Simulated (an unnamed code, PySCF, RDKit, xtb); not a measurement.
# CH2GaInO: from the formula to a structure, part 2 of 2

Only the formula CH2GaInO is given. Aim: find the structure of lowest free energy at 298.15 K, then its properties.

xtb, the unnamed code and PySCF; isolated molecules.

## (10) The final energy

Single points at CCSD(T)/def2-SVP + MP2/def2-TZVPP - MP2/def2-SVP on the refined geometries decide the order.

c306a, CCSD(T)/def2-SVP:

input.yaml reads:

```yaml
crystal:
  periodic: [false, false, false]
  atoms:
    - {symbol: C, position_ang: [-0.940033, 1.368536, -0.692137]}
    - {symbol: Ga, position_ang: [-3.644375, 0.124346, -1.912872]}
    - {symbol: In, position_ang: [-1.706797, -0.332042, 0.666870]}
    - {symbol: O, position_ang: [-2.099181, 0.959807, -1.372512]}
    - {symbol: H, position_ang: [-1.011796, 2.411987, -0.341872]}
    - {symbol: H, position_ang: [-0.029078, 1.208615, -1.293150]}
basis:
  gaussian: {orbitals: def2-SVP}
correlation: {method: ccsd_t, frozen_orbitals: {H: 0, Ga: 9, In: 4, O: 1, C: 1}}
```

On the command line:

```bash
$ dft run input.yaml --threads 1 --pin off --max-ram 2610MiB --events-out events.jsonl --progress --plain --runs-dir runs
```

The program printed, cut to the lines that bear on the results:

```text
Warning: RAYON_NUM_THREADS=1 ignored (pool sized by the plan → 1); use --threads N
Functional definition: HF
  name "HF"
[...]
1040 factors; integrals over basis functions are off by at most 1.1e-3 eV
[...]
mean field -60572.76999911 eV, -2226.0082397692 hartree, gradient 1.5e-6 eV, S^2 0.000000; 0 other end points of the search recorded, 0 dependent functions left out
15 core orbitals not correlated: weight in the atoms' cores, before any rotation towards them, 1.000 or more for the frozen orbitals, at most 0.000 for the correlated occupied ones
reference -60572.76999911 eV, -2226.0082397692 hartree; 19, 19 occupied and 62, 62 virtual orbitals, 1040 factors
second order -16.25857217 eV of doubles, -0.00000000 eV of singles
cycle   1  -15.88386108 eV  change    3.7e-1 eV  update   1.6e-1
[...]
cycle  11  -16.71861787 eV  change    1.8e-5 eV  update   3.6e-5
perturbative correction -0.67118639 eV, -0.0246656450 hartree
Total energy: -60590.15980338 eV, -2226.6473032888 hartree
```

Wall time 37 s (1 thread of AMD EPYC (Zen 3), shared host); peak memory 0.39 GiB.

## (11) c306a at MP2/def2-TZVPP

input.yaml reads:

```yaml
crystal:
  periodic: [false, false, false]
  atoms:
    - symbol: C
      position_ang: [-0.940033, 1.368536, -0.692137]
    - symbol: Ga
      position_ang: [-3.644375, 0.124346, -1.912872]
    - symbol: In
      position_ang: [-1.706797, -0.332042, 0.666870]
    - symbol: O
      position_ang: [-2.099181, 0.959807, -1.372512]
    - symbol: H
      position_ang: [-1.011796, 2.411987, -0.341872]
    - symbol: H
      position_ang: [-0.029078, 1.208615, -1.293150]
basis:
  gaussian:
    orbitals: def2-TZVPP
correlation:
  method: mp2
  frozen_orbitals: {H: 0, Ga: 9, In: 4, O: 1, C: 1}
```

On the command line:

```bash
$ dft run input.yaml --threads 1 --pin off --max-ram 2610MiB --events-out events.jsonl --progress --plain --runs-dir runs
```

The program printed:

```text
Warning: RAYON_NUM_THREADS=1 ignored (pool sized by the plan → 1); use --threads N
[... 2 set-up lines as earlier in the session ...]
  exchange = exact_x
  correlation = 0
1363 factors; integrals over basis functions are off by at most 9.6e-4 eV
mean field evaluation 1: about -60577.7113 eV, gradient 4.6e1 eV
mean field evaluation 2: about -60577.8455 eV, gradient 4.6e1 eV
mean field evaluation 4: about -60583.2476 eV, gradient 4.6e0 eV
mean field evaluation 8: about -60583.3602 eV, gradient 7.0e-1 eV
mean field evaluation 16: about -60565.2921 eV, gradient 4.3e1 eV
mean field -60583.36313109 eV, -2226.3975301891 hartree, gradient 7.4e-6 eV, S^2 0.000000; 1 other end points of the search recorded, 0 dependent functions left out
15 core orbitals not correlated: weight in the atoms' cores, before any rotation towards them, 1.000 or more for the frozen orbitals, at most 0.000 for the correlated occupied ones
reference -60583.36313109 eV, -2226.3975301891 hartree; 19, 19 occupied and 154, 154 virtual orbitals, 1363 factors
second order -24.37208836 eV of doubles, -0.00000000 eV of singles
Total energy: -60607.73521945 eV, -2227.2931879163 hartree
```

It took 28 s on 1 thread of AMD EPYC (Zen 3), shared host; peak memory 0.44 GiB.

## (12) c692a at CCSD(T)/def2-SVP

input.yaml reads:

```yaml
crystal:
  periodic: [false, false, false]
  atoms:
    - {symbol: C, position_ang: [-1.281604, 0.525555, -0.922198]}
    - {symbol: Ga, position_ang: [-1.908850, 0.019273, 1.042320]}
    - {symbol: In, position_ang: [-2.103871, 2.836064, -1.980526]}
    - {symbol: O, position_ang: [-2.147188, 1.519263, -0.278852]}
    - {symbol: H, position_ang: [-1.734669, -0.006283, -1.777189]}
    - {symbol: H, position_ang: [-0.236868, 0.846509, -1.079194]}
basis:
  gaussian: {orbitals: def2-SVP}
correlation: {method: ccsd_t, frozen_orbitals: {H: 0, Ga: 9, In: 4, O: 1, C: 1}}
```

On the command line:

```bash
$ dft run input.yaml --threads 1 --pin off --max-ram 2610MiB --events-out events.jsonl --progress --plain --runs-dir runs
```

The program printed, cut to the lines that bear on the results:

```text
Warning: RAYON_NUM_THREADS=1 ignored (pool sized by the plan → 1); use --threads N
[... 2 set-up lines as earlier in the session ...]
[...]
1040 factors; integrals over basis functions are off by at most 7.3e-4 eV
[...]
mean field -60572.72197895 eV, -2226.0064750610 hartree, gradient 1.1e-6 eV, S^2 0.000000; 0 other end points of the search recorded, 0 dependent functions left out
15 core orbitals not correlated: weight in the atoms' cores, before any rotation towards them, 1.000 or more for the frozen orbitals, at most 0.000 for the correlated occupied ones
reference -60572.72197895 eV, -2226.0064750610 hartree; 19, 19 occupied and 62, 62 virtual orbitals, 1040 factors
second order -16.18422485 eV of doubles, -0.00000000 eV of singles
cycle   1  -15.86992108 eV  change    3.1e-1 eV  update   1.4e-1
[...]
cycle  11  -16.65853894 eV  change    7.9e-6 eV  update   2.2e-5
perturbative correction -0.63165193 eV, -0.0232127804 hartree
Total energy: -60590.01216983 eV, -2226.6418778560 hartree
```

Run time: 37 s. Hardware: 1 thread of AMD EPYC (Zen 3), shared host; peak memory 0.39 GiB.

## (13) Putting it together

Energies in kcal/mol from c306a; G adds the thermal terms to the CCSD(T)/def2-SVP + MP2/def2-TZVPP - MP2/def2-SVP energy.

```csv
label,SMILES,spin,"r2SCAN-D4/def2-SVP, relaxed",HF/def2-SVP,MP2/def2-SVP,CCSD(T)/def2-SVP + MP2/def2-TZVPP - MP2/def2-SVP,G,share at equilibrium,T1
c306a,[Ga][O]1[CH2][In]1 ‡,singlet,0.0,0.0,0.0,0.0,0.0,64.3 %,0.020
c396,[Ga][O]1[CH2][In]1 ‡,singlet,2.8,-0.3,1.9,0.8,0.5,28.2 %,0.016
c692a,[In][O]1[CH2][Ga]1 ‡,singlet,2.8,1.1,2.8,1.5,1.3,7.5 %,0.016
```

‡ marks the bonded skeleton alone, with all bonds drawn single: no Lewis structure was assigned that passes a check against the bond lengths.

Angles: In3–C1–O4 78.3°, C1–O4–Ga2 165.6°, In3–C1–H5 119.2°, In3–C1–H6 119.2°, O4–C1–H5 112.0°, O4–C1–H6 112.0°, H5–C1–H6 111.3°.

```xyz
6

C    -0.9400    1.3685   -0.6921
Ga   -3.6444    0.1243   -1.9129
In   -1.7068   -0.3320    0.6669
O    -2.0992    0.9598   -1.3725
H    -1.0118    2.4120   -0.3419
H    -0.0291    1.2086   -1.2932
```

‡ marks the bonded skeleton alone, with all bonds drawn single: no Lewis structure was assigned that passes a check against the bond lengths.

## (14) Density, orbitals and dipole (PBE0/def2-TZVPD)

input.yaml reads:

```yaml
crystal:
  periodic: [false, false, false]
  atoms:
    - symbol: C
      position_ang: [-0.940033, 1.368536, -0.692137]
    - symbol: Ga
      position_ang: [-3.644375, 0.124346, -1.912872]
    - symbol: In
      position_ang: [-1.706797, -0.332042, 0.666870]
    - symbol: O
      position_ang: [-2.099181, 0.959807, -1.372512]
    - symbol: H
      position_ang: [-1.011796, 2.411987, -0.341872]
    - symbol: H
      position_ang: [-0.029078, 1.208615, -1.293150]
basis:
  gaussian:
    orbitals: def2-TZVPD
total_charge: 0
hamiltonian:
  xc: {name: PBE0}
output: {forces: true, orbitals: {seedname: orbitals}}
```

On the command line:

```bash
$ dft run input.yaml --threads 1 --pin off --max-ram 2610MiB --events-out events.jsonl --progress --plain --runs-dir runs
```

The program printed, cut to the lines that bear on the results:

```text
Warning: RAYON_NUM_THREADS=1 ignored (pool sized by the plan → 1); use --threads N
Functional definition: PBE0
  name "PBE0"
[...]
1397 factors; their error is unknown
[...]
mean field -60659.61401992 eV, -2229.1996986688 hartree, gradient 2.9e-5 eV, S^2 0.000000; 0 other end points of the search recorded, 0 dependent functions left out
[...]
reference -60659.61405703 eV, -2229.1997000327 hartree; 34, 34 occupied and 171, 171 virtual orbitals, 1397 factors
Total energy: -60659.61405703 eV, -2229.1997000327 hartree
Atom 0 at    -0.940033     1.368536    -0.692137 Å, force     0.114482     0.017875     0.095724 eV/Å
Atom 1 at    -3.644375     0.124346    -1.912872 Å, force     0.025926     0.026017    -0.006036 eV/Å
Atom 2 at    -1.706797    -0.332042     0.666870 Å, force     0.140596     0.206908    -0.116469 eV/Å
Atom 3 at    -2.099181     0.959807    -1.372512 Å, force     0.007137     0.042623    -0.046786 eV/Å
Atom 4 at    -1.011796     2.411987    -0.341872 Å, force     0.011100    -0.336697    -0.113384 eV/Å
Atom 5 at    -0.029078     1.208615    -1.293150 Å, force    -0.299241     0.043274     0.186952 eV/Å
Dipole moment:     0.022514    -0.064571     0.104828 e Å
```

Run time: 35 s. Hardware: 1 thread of AMD EPYC (Zen 3), shared host; peak memory 0.58 GiB.

## (15) Frequencies after a tight-binding relaxation (GFN2-xTB)

start.xyz reads:

```xyz
6
c306a
C     -0.940033     1.368536    -0.692137
Ga    -3.644375     0.124346    -1.912872
In    -1.706797    -0.332042     0.666870
O     -2.099181     0.959807    -1.372512
H     -1.011796     2.411987    -0.341872
H     -0.029078     1.208615    -1.293150
```

On the command line:

```bash
$ xtb start.xyz --gfn 2 --ohess tight
```

The program printed, cut to the lines that bear on the results:

```text
* xtb version 6.7.1
[...]
          :  # basis functions                  30          :
[...]
          :  # electrons                        18          :
[...]
          :  Hamiltonian                  GFN2-xTB          :
[...]
          :  net charge                          0          :
          :  unpaired electrons                  0          :
[...]
   *** convergence criteria satisfied after 12 iterations ***
[...]
   *** GEOMETRY OPTIMIZATION CONVERGED AFTER 11 ITERATIONS ***
[...]
   *** convergence criteria satisfied after 3 iterations ***
[...]
         ::                     SUMMARY                     ::
         :::::::::::::::::::::::::::::::::::::::::::::::::::::
         :: total energy              -9.696344875212 Eh    ::
         :: gradient norm              0.000103435749 Eh/a0 ::
         :: HOMO-LUMO gap              3.542032353179 eV    ::
         ::.................................................::
         :: SCC energy                -9.737851445724 Eh    ::
         :: -> isotropic ES            0.044826497798 Eh    ::
         :: -> anisotropic ES         -0.000238744497 Eh    ::
         :: -> anisotropic XC          0.001161810589 Eh    ::
         :: -> dispersion             -0.004473131124 Eh    ::
         :: repulsion energy           0.041506570511 Eh    ::
         :: add. restraining           0.000000000000 Eh    ::
         :: total charge              -0.000000000000 e     ::
         :::::::::::::::::::::::::::::::::::::::::::::::::::::
[...]
         9        2.0000           -0.2908581              -7.9147 (HOMO)
        10                         -0.1606908              -4.3726 (LUMO)
[...]
     #   Z          covCN         q      C6AA      α(0)
     1   6 C        3.501    -0.111    24.393     7.326
     2  31 Ga       0.767     0.277   324.413    46.072
     3  49 In       1.270     0.317   463.390    54.175
     4   8 O        2.029    -0.465    22.089     6.348
     5   1 H        0.923    -0.009     3.212     2.803
     6   1 H        0.923    -0.009     3.212     2.803
[...]
          | TOTAL ENERGY               -9.696344875212 Eh   |
          | TOTAL ENTHALPY             -9.662524222987 Eh   |
          | TOTAL FREE ENERGY          -9.702128606771 Eh   |
          | GRADIENT NORM               0.000103431735 Eh/α |
[...]
```

## (16) Electronic excitations (TD-PBE0/def2-SVPD)

An in-house driver calls PySCF's response routines at TD-PBE0/def2-SVPD; it has no typed input.

The program printed:

```text
coarse grid: 30808 points
cycle   1  E = -2226.4289592309  dE = -1.916e+01  |g| = 2.307e+00  |ddm| = 1.538e+01
cycle   2  E = -2170.1522141693  dE =  5.628e+01  |g| = 7.750e+00  |ddm| = 3.335e+01
cycle   3  E = -2228.6594184865  dE = -5.851e+01  |g| = 8.498e-01  |ddm| = 3.164e+01
cycle   4  E = -2228.6797980057  dE = -2.038e-02  |g| = 8.362e-01  |ddm| = 2.758e+00
cycle   5  E = -2228.8099032974  dE = -1.301e-01  |g| = 1.732e-01  |ddm| = 1.053e+00
cycle   6  E = -2228.8203049205  dE = -1.040e-02  |g| = 1.042e-01  |ddm| = 4.924e-01
cycle   7  E = -2228.8227002125  dE = -2.395e-03  |g| = 4.997e-02  |ddm| = 2.617e-01
cycle   8  E = -2228.8231826084  dE = -4.824e-04  |g| = 3.306e-02  |ddm| = 8.938e-02
cycle   9  E = -2228.8234192085  dE = -2.366e-04  |g| = 2.980e-03  |ddm| = 3.091e-02
cycle  10  E = -2228.8234211747  dE = -1.966e-06  |g| = 5.966e-04  |ddm| = 6.487e-03
final grid: 60496 points
cycle  11  E = -2228.8234263088  dE =  8.675e-08  |g| = 9.252e-04  |ddm| = 4.115e-03
cycle  12  E = -2228.8234253999  dE =  9.089e-07  |g| = 2.123e-03  |ddm| = 3.343e-03
cycle  13  E = -2228.8234265293  dE = -1.129e-06  |g| = 2.009e-04  |ddm| = 2.167e-03
cycle  14  E = -2228.8234265362  dE = -6.928e-09  |g| = 4.460e-05  |ddm| = 2.575e-04
cycle  15  E = -2228.8234265367  dE = -4.593e-10  |g| = 7.533e-06  |ddm| = 7.981e-05
converged SCF energy = -2228.8234265367

Static polarisability (au): isotropic 104.759, principal 76.766 103.854 133.657

Singlet excitations
state   eV       nm        f      main configurations
  1   2.4103    514.4   0.00461   H->L 0.99
  2   3.1902    388.6   0.07316   H->L+1 0.92
  3   3.3191    373.5   0.00497   H->L+2 0.99
  4   4.0713    304.5   0.09144   H->L+3 0.91
  5   4.8564    255.3   0.00609   H->L+5 0.92
  6   4.9514    250.4   0.00102   H-1->L 0.97
  7   4.9955    248.2   0.11015   H->L+4 0.86, H-1->L+1 0.09
  8   5.1328    241.6   0.07652   H-2->L 0.88

Triplet excitations (Tamm-Dancoff, eV): 2.0449 2.1668 3.0874
```

The roots found:

```csv
excited state,energy (eV),strength
1,2.410,0.0046
2,3.190,0.0732
3,3.319,0.0050
4,4.071,0.0914
5,4.856,0.0061
6,4.951,0.0010
7,4.995,0.1101
8,5.133,0.0765
```

## (17) The cation at the same geometry (PBE0/def2-TZVPD)

input.yaml reads:

```yaml
crystal:
  periodic: [false, false, false]
  atoms:
    - {symbol: C, position_ang: [-0.940033, 1.368536, -0.692137]}
    - {symbol: Ga, position_ang: [-3.644375, 0.124346, -1.912872]}
    - {symbol: In, position_ang: [-1.706797, -0.332042, 0.666870]}
    - {symbol: O, position_ang: [-2.099181, 0.959807, -1.372512]}
    - {symbol: H, position_ang: [-1.011796, 2.411987, -0.341872]}
    - {symbol: H, position_ang: [-0.029078, 1.208615, -1.293150]}
basis:
  gaussian:
    orbitals: def2-TZVPD
magnetization:
  spin_polarized: true
  initial_magnetization: 1
total_charge: 1
hamiltonian:
  xc: pbe0
```

On the command line:

```bash
$ dft run input.yaml --threads 1 --pin off --max-ram 2610MiB --events-out events.jsonl --progress --plain --runs-dir runs
```

The program printed:

```text
Warning: RAYON_NUM_THREADS=1 ignored (pool sized by the plan → 1); use --threads N
[... 2 set-up lines as earlier in the session ...]
  parameter a = 0.25
  parameter kappa = 0.804
  parameter beta = 0.06672455060314922
  exchange = (1 - a)*pbe_x(kappa = kappa, mu = beta*pi^2/3) + a*exact_x
  correlation = pbe_c(beta = beta)
1397 factors; their error is unknown
mean field evaluation 1: about -60618.5785 eV, gradient 8.6e1 eV
mean field evaluation 2: about -60215.9004 eV, gradient 2.1e2 eV
mean field evaluation 4: about -60650.3054 eV, gradient 2.3e1 eV
mean field evaluation 8: about -60652.4709 eV, gradient 6.4e-1 eV
mean field evaluation 16: about -60652.6894 eV, gradient 3.3e-3 eV
mean field -60652.68940788 eV, -2228.9452238701 hartree, gradient 5.5e-5 eV, S^2 0.761040; 0 other end points of the search recorded, 0 dependent functions left out
reference -60652.68944190 eV, -2228.9452251202 hartree; 34, 33 occupied and 171, 172 virtual orbitals, 1397 factors
Total energy: -60652.68944190 eV, -2228.9452251202 hartree
```

Run time: 58 s. Hardware: 1 thread of AMD EPYC (Zen 3), shared host; peak memory 0.73 GiB.

Difference from the parent: 6.92 eV.

## (18) The anion at the same geometry (PBE0/def2-TZVPD)

Changes to input.yaml since step 17:

```diff
@@ -10,9 +10,6 @@
 basis:
-  gaussian:
-    orbitals: def2-TZVPD
-magnetization:
-  spin_polarized: true
-  initial_magnetization: 1
-total_charge: 1
-hamiltonian:
-  xc: pbe0
+  gaussian: {orbitals: def2-TZVPD}
+magnetization: {spin_polarized: true, initial_magnetization: 1}
+total_charge: -1
+scf: {lower_state_search: off}
+hamiltonian: {xc: pbe0}
```

On the command line:

```bash
$ dft run input.yaml --threads 1 --pin off --max-ram 2610MiB --events-out events.jsonl --progress --plain --runs-dir runs
```

The program printed, cut to the lines that bear on the results:

```text
Warning: RAYON_NUM_THREADS=1 ignored (pool sized by the plan → 1); use --threads N
[... 2 set-up lines as earlier in the session ...]
[...]
1397 factors; their error is unknown
[...]
mean field -60659.94195246 eV, -2229.2117499675 hartree, gradient 8.8e-6 eV, S^2 0.754864; 0 other end points of the search recorded, 0 dependent functions left out
reference -60659.94198710 eV, -2229.2117512406 hartree; 35, 34 occupied and 170, 171 virtual orbitals, 1397 factors
Total energy: -60659.94198710 eV, -2229.2117512406 hartree
Checks for a lower state left out: stability, starts, cluster_reference, orbital_swaps, neighbouring_geometries, increment
```

Wall time 37 s (1 thread of AMD EPYC (Zen 3), shared host); peak memory 0.64 GiB.

Parent less the species with the added electron: 0.33 eV.

## (19) The triplet at the same geometry (PBE0/def2-TZVPD)

Changes to input.yaml since step 18:

```diff
@@ -11,5 +11,3 @@
   gaussian: {orbitals: def2-TZVPD}
-magnetization: {spin_polarized: true, initial_magnetization: 1}
-total_charge: -1
-scf: {lower_state_search: off}
-hamiltonian: {xc: pbe0}
+magnetization: {spin_polarized: true, initial_magnetization: 2}
+hamiltonian: {xc: {name: PBE0}}
```

On the command line:

```bash
$ dft run input.yaml --threads 1 --pin off --max-ram 2610MiB --events-out events.jsonl --progress --plain --runs-dir runs
```

The program printed, cut to the lines that bear on the results:

```text
Warning: RAYON_NUM_THREADS=1 ignored (pool sized by the plan → 1); use --threads N
[... 7 set-up lines as earlier in the session ...]
1397 factors; their error is unknown
mean field evaluation 1: about -60645.6573 eV, gradient 5.0e1 eV
mean field evaluation 2: about -60517.0636 eV, gradient 1.5e2 eV
mean field evaluation 4: about -60655.7410 eV, gradient 2.0e1 eV
mean field evaluation 8: about -60657.2821 eV, gradient 1.7e-1 eV
mean field evaluation 16: about -60657.4998 eV, gradient 2.6e-2 eV
mean field evaluation 32: about -60657.6572 eV, gradient 9.7e-6 eV
mean field -60657.65716348 eV, -2229.1277855212 hartree, gradient 9.7e-6 eV, S^2 2.013180; 5 other end points of the search recorded, 0 dependent functions left out
reference -60657.65720277 eV, -2229.1277869649 hartree; 35, 33 occupied and 170, 172 virtual orbitals, 1397 factors
Total energy: -60657.65720277 eV, -2229.1277869649 hartree
```

Wall time 3.3 min (1 thread of AMD EPYC (Zen 3), shared host); peak memory 1.1 GiB.

It lies 1.96 eV above the singlet.

## (20) Outcome

What follows sums up all 2 parts.

| quantity | value |
| --- | --- |
| lowest structure found | [Ga][O]1[CH2][In]1 ‡, singlet, Cs |
| next finalist | [Ga][O]1[CH2][In]1 ‡, singlet, 0.5 kcal/mol higher in G |
| share at equilibrium, among the finalists | 64.3 % |
| funnel | 117 starts, 69 minima at GFN2-xTB, 8 screening runs, 3 rescued, 6 relaxed, 3 ranked |
| harmonic wavenumbers, lowest and highest (r2SCAN-D4/def2-SVP) | 68 and 3118 cm⁻¹ |
| rotational constants, same geometry | 0.1898, 0.03554, 0.03011 cm⁻¹ |
| dipole moment (PBE0/def2-TZVPD) | 0.60 D |
| HOMO energy (PBE0/def2-TZVPD) | -5.25 eV |
| LUMO energy (PBE0/def2-TZVPD) | -1.67 eV |
| HOMO–LUMO gap (PBE0/def2-TZVPD) | 3.58 eV |
| lowest excitation (TD-PBE0/def2-SVPD) | 2.41 eV (f = 0.005) |
| strongest of the states computed, same level | 5.00 eV (f = 0.110) |
| lowest triplet excitation, same level, Tamm-Dancoff | 2.04 eV |
| vertical ionisation energy | 6.92 eV |
| vertical electron affinity | 0.33 eV |
| vertical triplet less singlet | +1.96 eV |

**Reading.** `[Ga][O]1[CH2][In]1` ‡ comes out lowest. The next finalist is drawn with the same bonds. At 0.5 kcal/mol the two aren't resolved. r2SCAN-D4/def2-SVP, relaxed, HF/def2-SVP and MP2/def2-SVP already put its bonding pattern lowest among the structures in one piece. Spin-orbit coupling, which matters for elements this heavy, is left out. Lowest found is not proven lowest: the search is finite, and each finalist counts with one conformer. Patterns outside the rules of the enumeration were met only by chance. The lowest isomer need not be the one that is made and kept in a bottle, which depends on barriers.

‡ marks the bonded skeleton alone, with all bonds drawn single: no Lewis structure was assigned that passes a check against the bond lengths.
